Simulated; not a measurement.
# CrCl3 (C2/m): which magnetic order lies lowest

An exercise on one series of results from a longer session: the logs are not shown, and one member is left open.

Computed with an electronic-structure code (DFT PBE, scalar-relativistic, plane waves, PAW, unless a step's input says otherwise).

The runs add the D3(BJ) dispersion term to the functional named.

**Starting point**

Symmetry: C2/m, No. 12, monoclinic system. Conventional cell: a = 5.955 Å, b = 10.310 Å, c = 6.085 Å, α = 90.00°, β = 108.41°, γ = 90.00°. Around Cr (site symmetry 2) lie 6 Cl at 2.34 Å. Cl (site symmetry m) is surrounded by 2 Cr at 2.34 Å. Cl (site symmetry 1) is surrounded by 2 Cr at 2.34 Å.

As a file:

```cif
data_structure
_symmetry_space_group_name_H-M 'P 1'
_symmetry_Int_Tables_number 1
_cell_length_a 5.9531
_cell_length_b 5.9531
_cell_length_c 6.0846
_cell_angle_alpha 99.087
_cell_angle_beta 99.087
_cell_angle_gamma 119.977
_cell_volume 177.23
loop_
_atom_site_label
_atom_site_type_symbol
_atom_site_fract_x
_atom_site_fract_y
_atom_site_fract_z
_atom_site_occupancy
Cr1 Cr 0.83342 0.16658 0.00000 1
Cr2 Cr 0.16658 0.83342 0.00000 1
Cl1 Cl 0.22039 0.22039 0.23214 1
Cl2 Cl 0.77961 0.77961 0.76786 1
Cl3 Cl 0.92699 0.57403 0.22985 1
Cl4 Cl 0.07301 0.42597 0.77015 1
Cl5 Cl 0.42597 0.07301 0.77015 1
Cl6 Cl 0.57403 0.92699 0.22985 1
```

This cell comes from an earlier session at PBE: 22.154 Å³/atom at 0.00 GPa, on a 6×6×6 mesh.

The first run:

input.yaml

```yaml
crystal:
  lattice:
    - [2.9775714981, -5.1549395942, 0.0056327885]
    - [2.9775714981, 5.1549395942, 0.0056327885]
    - [-1.9322650287, 0.0, 5.7696136309]
  atoms:
    - { symbol: Cr, position: [0.8334162057, 0.1665837943, 0.0], spin: 3.0 }
    - { symbol: Cr, position: [0.1665837943, 0.8334162057, 0.0], spin: -3.0 }
    - { symbol: Cl, position: [0.2203942608, 0.2203942608, 0.2321368939] }
    - { symbol: Cl, position: [0.7796057392, 0.7796057392, 0.7678631061] }
    - { symbol: Cl, position: [0.9269941449, 0.5740320217, 0.2298494061] }
    - { symbol: Cl, position: [0.0730058551, 0.4259679783, 0.7701505939] }
    - { symbol: Cl, position: [0.4259679783, 0.0730058551, 0.7701505939] }
    - { symbol: Cl, position: [0.5740320217, 0.9269941449, 0.2298494061] }
basis:
  ecutwfc: 420
  ecutrho_ratio: 4
kpoints:
  mp_grid: { grid: [6, 6, 6] }
hamiltonian:
  xc: pbe
  dispersion: d3bj
scf:
  occupations: { method: gaussian, width: 0.05 }
  lower_state_search: "off"
output:
  forces: true
  stress: true
  eigenvalues: true
  populations: true
magnetization:
  spin_polarized: true
```

Started as:

```console
$ dft run input.yaml --threads 4 --pin off --max-ram 10240MiB --backend cpu --events-out ev --progress --plain --runs-dir out
```

Among the steps run: Antiferromagnetic, in the cell as typed; Antiferromagnetic, propagation vector (1, 0, 0); No spin polarisation.

One table of the session follows, with a row left open; its other results are not shown here.

| order | above the lowest (meV/atom) | largest moment (μB) | pressure (GPa) | gap on the mesh (eV) |
| --- | --- | --- | --- | --- |
| ferromagnetic | ? | ? | ? | ? |
| antiferromagnetic, in the cell as typed | 1.0 | 2.59 | -0.2 | 1.87 |
| antiferromagnetic, propagation vector (1, 0, 0) | 1.4 | 2.60 | -0.1 | 1.64 |
| no spin polarisation | 403.5 | 0.00 | -3.5 | 0.00 |

Estimate the missing values for ferromagnetic.

The run gave: above the lowest (meV/atom): 0.0; largest moment (μB): 2.64; pressure (GPa): 0.0; gap on the mesh (eV): 1.65. In the column «above the lowest (meV/atom)» it is the lowest.

The first row is the run of the earlier session that started with parallel moments (-1655.4423 eV/atom).

The work goes on in this order: antiferromagnetic, in the cell as typed, as the task asked, though it isn't the lowest.

To keep in mind: Only these orders were tried, at zero temperature; the one found in experiment may not be among them. Warnings in the runs' records: dispersion switch in reach, relaxed geometry near dispersion switch.

Wall time of the runs, where recorded: PBE+D3(BJ) single point (3 runs, 8 to 16 atoms), 12 to 58 s each; PBE+D3(BJ) cell relaxation (2 runs, 8 atoms), 1.7 to 3.1 min each. They ran on 4 threads of Intel Xeon at 2.7 GHz. The times give a sense of scale, and aren't a controlled comparison. The hosts were shared, so the times are rough. The program was a development build.
